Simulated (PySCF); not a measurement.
# C2H10BN: runs on many settings, part 2 of 2

PySCF 2.14.0. Atoms count from 0.

### 3 Shielding tensors: HCTH407/cc-pVTZ

What the job is given:

```
{"job": {"kind": "nmr", "xc": "HCTH407", "basis": "cc-pVTZ", "pop": true}, "charge": 0, "multiplicity": 1}
C     -1.974594     0.075072     0.087377
B     -0.541496     0.320982    -0.634360
N      0.571642    -0.241085     0.452056
C      1.964406    -0.131728     0.034629
H     -2.164978    -0.978363     0.302124
H     -2.073091     0.618311     1.029324
H     -2.788694     0.411995    -0.549485
H     -0.387313    -0.334945    -1.619031
H     -0.280748     1.474669    -0.791107
H      0.408294     0.283738     1.306422
H      0.321074    -1.210533     0.623592
H      2.192265     0.913928    -0.161214
H      2.098917    -0.685183    -0.892359
H      2.653638    -0.517332     0.789867
```

With the program's defaults for keys left out, this is: GIAO HCTH407/cc-pVTZ NMR shielding, non-relativistic, gas phase.

The program printed:

```text
coarse grid: 10520 points
cycle   1  E = -161.8081869855  dE =  1.800e-02  |g| = 6.228e-01  |ddm| = 7.703e+00
cycle   2  E = -161.6461641922  dE =  1.620e-01  |g| = 9.576e-01  |ddm| = 3.799e+00
cycle   3  E = -161.9294526849  dE = -2.833e-01  |g| = 7.261e-02  |ddm| = 2.469e+00
cycle   4  E = -161.9303821289  dE = -9.294e-04  |g| = 4.732e-02  |ddm| = 2.225e-01
cycle   5  E = -161.9308953626  dE = -5.132e-04  |g| = 1.004e-02  |ddm| = 8.555e-02
cycle   6  E = -161.9309137837  dE = -1.842e-05  |g| = 3.163e-03  |ddm| = 2.100e-02
cycle   7  E = -161.9309155912  dE = -1.808e-06  |g| = 1.292e-03  |ddm| = 6.393e-03
final grid: 98336 points
cycle   8  E = -161.9181961289  dE = -2.106e-04  |g| = 8.314e-03  |ddm| = 2.241e-01
cycle   9  E = -161.9181814990  dE =  1.463e-05  |g| = 1.081e-02  |ddm| = 3.923e-02
cycle  10  E = -161.9182140825  dE = -3.258e-05  |g| = 9.890e-04  |ddm| = 2.355e-02
cycle  11  E = -161.9182142923  dE = -2.098e-07  |g| = 4.138e-04  |ddm| = 2.252e-03
cycle  12  E = -161.9182143291  dE = -3.674e-08  |g| = 8.931e-05  |ddm| = 7.085e-04
cycle  13  E = -161.9182143306  dE = -1.472e-09  |g| = 3.735e-05  |ddm| = 1.886e-04
cycle  14  E = -161.9182143309  dE = -3.267e-10  |g| = 8.251e-06  |ddm| = 7.130e-05
converged SCF energy = -161.9182143309

GIAO shielding tensors (ppm)
atom      isotropic    diamagn.    paramagn.     s11        s22        s33       span
  0 C      181.318     248.167     -66.849    173.290    182.573    188.092     14.802
  1 B      114.947     191.854     -76.907     95.784    111.588    137.468     41.684
  2 N      200.289     297.318     -97.029    190.667    199.963    210.238     19.571
  3 C      153.416     246.991     -93.575    131.700    139.191    189.355     57.655
  4 H       32.140      30.800       1.340     29.081     30.102     37.238      8.157
  5 H       32.135      30.799       1.336     29.074     30.092     37.239      8.165
  6 H       31.496      29.452       2.044     28.152     28.361     37.975      9.823
  7 H       29.585      32.858      -3.274     26.646     30.174     31.935      5.289
  8 H       29.585      32.861      -3.276     26.648     30.172     31.935      5.287
  9 H       28.921      30.363      -1.442     22.738     27.766     36.259     13.521
 10 H       28.924      30.363      -1.439     22.739     27.767     36.265     13.526
 11 H       28.936      28.885       0.051     25.363     27.551     33.894      8.530
 12 H       28.937      28.884       0.053     25.365     27.550     33.895      8.530
 13 H       29.039      27.702       1.337     24.336     26.790     35.990     11.653
```

Run time: 37 s. Hardware: 1 thread of Arm Neoverse V1, shared host; peak memory 0.6 GiB.

Shifts follow as δ = σ(reference) − σ, with reference shieldings (ppm) from runs at the same level and on the same kind of geometry: ¹H TMS 31.75, ¹³C TMS 186.7, ¹⁵N NH3 268.3. The references are single molecules in the gas phase, so shifts against H2O, NH3, PH3, H3PO4 or CFCl3 are not on the usual liquid scales and can be off by tens of ppm. Atoms listed in one row are averaged.

```tsv
atoms	environment	σ (ppm)	δ (ppm)
C3	methyl carbon bonded to N	153.4	33.3
C0	methyl carbon bonded to B	181.3	5.4
H9, H10	hydrogen on a donor nitrogen of a Lewis adduct	28.92	2.83
H11, H12, H13	hydrogen on a methyl carbon bonded to N	28.97	2.78
H7, H8	hydrogen on a boron bonded to C, N	29.58	2.16
H4, H5, H6	hydrogen on a methyl carbon bonded to B	31.92	-0.18
B1	boron bonded to C, N, 2 H	114.9	–
N2	donor nitrogen of a Lewis adduct	200.3	68.0
```

Charges from the same density, by scheme (e):

```tsv
atoms	Mulliken	IAO	Hirshfeld	ESP fit
C0	-0.41	-0.57	-0.20	-0.53
B1	-0.08	-0.21	-0.04	0.43
N2	0.15	-0.29	-0.03	-0.15
C3	-0.29	-0.33	-0.04	-0.27
```

Mayer bond orders: C0–B1 0.99, B1–N2 0.71, N2–C3 0.96.

The fields below are evaluated on a grid from the run's orbitals.

Frontier orbitals at HCTH407/cc-pVTZ, with the share of their density that lies nearest to each atom:

```tsv
orbital	energy (eV)	lies on
HOMO	-6.30	H7, H8 about 34 % each; B1 16 %
LUMO	-0.76	H9, H10 about 27 % each; H13 13 %; N2 8 %
```

ELF in a plane through or near 6 of the atoms.

Ten even steps from ' ' (0.00) to '@' (1.00):
```
                                                        
                                                        
                                                        
                                                        
            ....                                        
        ..##%%%%::    ..::..        ....                
        **@@@@@@##....==++==::    ::----::              
      ..%%@@@@@@@@--==******==  ..==****==..            
        ##@@@@@@@@++****--++++..--++++++++::..          
        --**%%%%--::##%%--%%%%--%%++::..****++--        
          ..::==..::==**%%%%++  %%@@====@@@@@@%%::      
            ..==##**==..::--  @@..%%##%%@@@@@@@@--      
            ..==**++--  ..--..==..++++**@@@@@@@@::      
              ..::::    ..==++==--....::##@@@@++        
                        ..--====::      ..==--          
                          ......                        
                                                        
                                                        
                                                        
                                                        
```
The map spans 10.8 Å across and 7.8 Å up, centred on the molecule. Atoms in the plane (x, y in Å): C0 (2.0, 0.1), B1 (0.6, -0.7), N2 (-0.6, 0.5), C3 (-2.0, 0.0), H6 (2.8, -0.5), H13 (-2.7, 0.8).

On the surface of density 0.002 e/bohr³ the electrostatic potential runs from -1.44 to 2.32 V.

### 4 NMR shieldings: PBE0/aug-pcSseg-1

What the job is given:

```
{"job": {"kind": "nmr", "xc": "PBE0", "basis": "aug-pcSseg-1", "pop": true, "scf": {"guess": "1e", "max_cycle": 89}}, "charge": 0, "multiplicity": 1}
C     -1.579675     0.060058     0.069902
B     -0.433197     0.256786    -0.507488
N      0.457314    -0.192868     0.361645
C      1.571525    -0.105382     0.027703
H     -1.731982    -0.782690     0.241699
H     -1.658473     0.494649     0.823459
H     -2.230955     0.329596    -0.439588
H     -0.309850    -0.267956    -1.295225
H     -0.224598     1.179735    -0.632886
H      0.326635     0.226990     1.045138
H      0.256859    -0.968426     0.498874
H      1.753812     0.731142    -0.128971
H      1.679134    -0.548146    -0.713887
H      2.122910    -0.413866     0.631894
```

Level: GIAO PBE0/aug-pcSseg-1 NMR shielding, non-relativistic, gas phase.

The program printed:

```text
final grid: 98336 points
cycle   1  E = -100.7412444504  dE =  1.047e+01  |g| = 7.376e+00  |ddm| = 6.704e+03
cycle   2  E = -115.6841985524  dE = -1.494e+01  |g| = 1.351e+01  |ddm| = 6.698e+03
cycle   3  E = -150.4246169415  dE = -3.474e+01  |g| = 7.007e+00  |ddm| = 3.173e+01
cycle   4  E = -157.0354062653  dE = -6.611e+00  |g| = 4.174e+00  |ddm| = 1.830e+01
cycle   5  E = -159.9362420572  dE = -2.901e+00  |g| = 1.977e+00  |ddm| = 1.527e+01
cycle   6  E = -160.7685295386  dE = -8.323e-01  |g| = 7.144e-01  |ddm| = 6.065e+00
cycle   7  E = -160.8871767484  dE = -1.186e-01  |g| = 1.371e-01  |ddm| = 2.365e+00
cycle   8  E = -160.8913360246  dE = -4.159e-03  |g| = 2.854e-02  |ddm| = 6.048e-01
cycle   9  E = -160.8914631719  dE = -1.271e-04  |g| = 9.310e-03  |ddm| = 6.998e-02
cycle  10  E = -160.8914787744  dE = -1.560e-05  |g| = 1.047e-03  |ddm| = 2.326e-02
cycle  11  E = -160.8914790291  dE = -2.546e-07  |g| = 1.685e-04  |ddm| = 5.117e-03
cycle  12  E = -160.8914790355  dE = -6.379e-09  |g| = 5.325e-05  |ddm| = 8.170e-04
cycle  13  E = -160.8914790361  dE = -6.730e-10  |g| = 9.323e-06  |ddm| = 2.101e-04
converged SCF energy = -160.8914790361

GIAO shielding tensors (ppm)
atom      isotropic    diamagn.    paramagn.     s11        s22        s33       span
  0 C      222.083     241.052     -18.969    214.604    219.657    231.989     17.385
  1 B      147.242     197.841     -50.599    128.487    146.421    166.819     38.332
  2 N      257.881     300.300     -42.418    234.750    268.272    270.623     35.873
  3 C      202.264     220.931     -18.667    179.994    193.488    233.309     53.314
  4 H       41.463      34.439       7.024     36.876     38.206     49.308     12.431
  5 H       41.454      34.435       7.018     36.864     38.194     49.304     12.440
  6 H       40.387      41.201      -0.814     34.703     35.900     50.558     15.855
  7 H       36.656      36.743      -0.087     32.593     37.565     39.810      7.218
  8 H       36.657      36.755      -0.098     32.599     37.563     39.809      7.210
  9 H       38.562      49.716     -11.154     29.422     36.739     49.524     20.102
 10 H       38.566      49.722     -11.156     29.423     36.740     49.534     20.110
 11 H       37.176      35.331       1.845     31.308     35.921     44.299     12.991
 12 H       37.177      35.327       1.849     31.310     35.920     44.300     12.990
 13 H       37.796      35.658       2.137     30.357     34.439     48.590     18.233
```

Run time: 20 s. Hardware: 1 thread of Arm Neoverse V1, shared host; peak memory 0.7 GiB.

It converged, yet the result is unsound: all coordinates were scaled by 0.8. Its HOMO lies at -7.43 eV, against -6.30 eV in step 3 (HCTH407/cc-pVTZ), a different level, so the two don't compare directly.

### 5 Shielding tensors: CAM-B3LYP/cc-pVTZ

What the job is given:

```
{"job": {"kind": "nmr", "xc": "CAM-B3LYP", "basis": "cc-pVTZ", "pop": false, "scf": {"max_cycle": 1}}, "charge": 0, "multiplicity": 1}
C     -1.974594     0.075072     0.087377
B     -0.541496     0.320982    -0.634360
N      0.571642    -0.241085     0.452056
C      1.964406    -0.131728     0.034629
H     -2.164978    -0.978363     0.302124
H     -2.073091     0.618311     1.029324
H     -2.788694     0.411995    -0.549485
H     -0.387313    -0.334945    -1.619031
H     -0.280748     1.474669    -0.791107
H      0.408294     0.283738     1.306422
H      0.321074    -1.210533     0.623592
H      2.192265     0.913928    -0.161214
H      2.098917    -0.685183    -0.892359
H      2.653638    -0.517332     0.789867
```

Level: GIAO CAM-B3LYP/cc-pVTZ NMR shielding, non-relativistic, gas phase.

The program printed:

```text
final grid: 98336 points
cycle   1  E = -161.7534249382  dE =  2.185e-01  |g| = 4.156e-01  |ddm| = 7.279e+00
SCF not converged, last energy = -161.7534249382
```

Wall time 4.6 s (1 thread of Arm Neoverse V1, shared host); peak memory 0.95 GiB.

Diagnosis: The cap of 1 cycle ended the SCF at a gradient of 4.2e-01. The remedy is to raise the cap. Numbers printed on the way are no properties of the molecule.

### 6 NMR shieldings: PBE0/6-311G**

Settings changed since step 5:

```diff
@@ -1,2 +1,2 @@
-{"job": {"kind": "nmr", "xc": "CAM-B3LYP", "basis": "cc-pVTZ", "pop": false, "scf": {"max_cycle": 1}}, "charge": 0, "multiplicity": 1}
+{"job": {"kind": "nmr", "xc": "PBE0", "basis": "6-311G**", "pop": true, "scf": {"max_cycle": 2}}, "charge": 0, "multiplicity": 1}
 C     -1.974594     0.075072     0.087377
```

Method: GIAO PBE0/6-311G** NMR shielding, non-relativistic, gas phase.

The program printed:

```text
final grid: 98336 points
cycle   1  E = -161.6090596655  dE =  1.279e-01  |g| = 4.721e-01  |ddm| = 2.441e+00
cycle   2  E = -161.6076885152  dE =  1.371e-03  |g| = 4.944e-01  |ddm| = 9.034e-01
SCF not converged, last energy = -161.6076885152
```

Run time: 1.8 s. Hardware: 1 thread of Arm Neoverse V1, shared host; peak memory 0.58 GiB.

Why it failed: The cap of 2 cycles ended the SCF at a gradient of 4.9e-01. The remedy is to raise the cap. Numbers printed on the way are no properties of the molecule.

### 7 Results

This closing draws on all 2 parts.

| quantity | value |
| --- | --- |
| largest coupling of the table (B97-D/pcseg-1) | ¹J(C,H) C3–H11, 138.3 Hz (mean over like pairs) |
| ¹³C shifts against TMS (HCTH407/cc-pVTZ) | 33.3, 5.4 ppm |
| ¹H shifts against TMS (HCTH407/cc-pVTZ, means over atoms taken as alike) | 2.83, 2.78, 2.16, -0.18 ppm |
| ¹⁵N shifts against NH3 (HCTH407/cc-pVTZ) | 68.0 ppm |
| shieldings of B (HCTH407/cc-pVTZ) | B1 114.9 ppm |
| potential on the surface of density 0.002 e/bohr³, 1st and 99th percentile | -1.44 V and 2.32 V |
| property runs in this session | 5, of which 2 failed and 1 gave unsound results |

In words: Single values in the summary come from the first sound run of each kind (B97-D/pcseg-1; HCTH407/cc-pVTZ), which need not be the best level. In the run at B97-D/pcseg-1, the largest coupling of the table is C3–H11 (mean over like pairs), 138.3 Hz, of which the Fermi-contact term gives 137.3 Hz. Couplings across rotatable bonds belong to this one conformer; where others are populated, the observed values are averages, and the simulated multiplets take (2 J gauche + J anti)/3 across rotating chain bonds. At HCTH407/cc-pVTZ: The largest span, 58 ppm, is at C3, where the paramagnetic term is -94 ppm. At HCTH407/cc-pVTZ, counted by nearest atom on the grid, the HOMO lies on H7, H8 about 34 % each; B1 16 %, the LUMO on H9, H10 about 27 % each; H13 13 %. Couplings from bases without tight functions are rough.
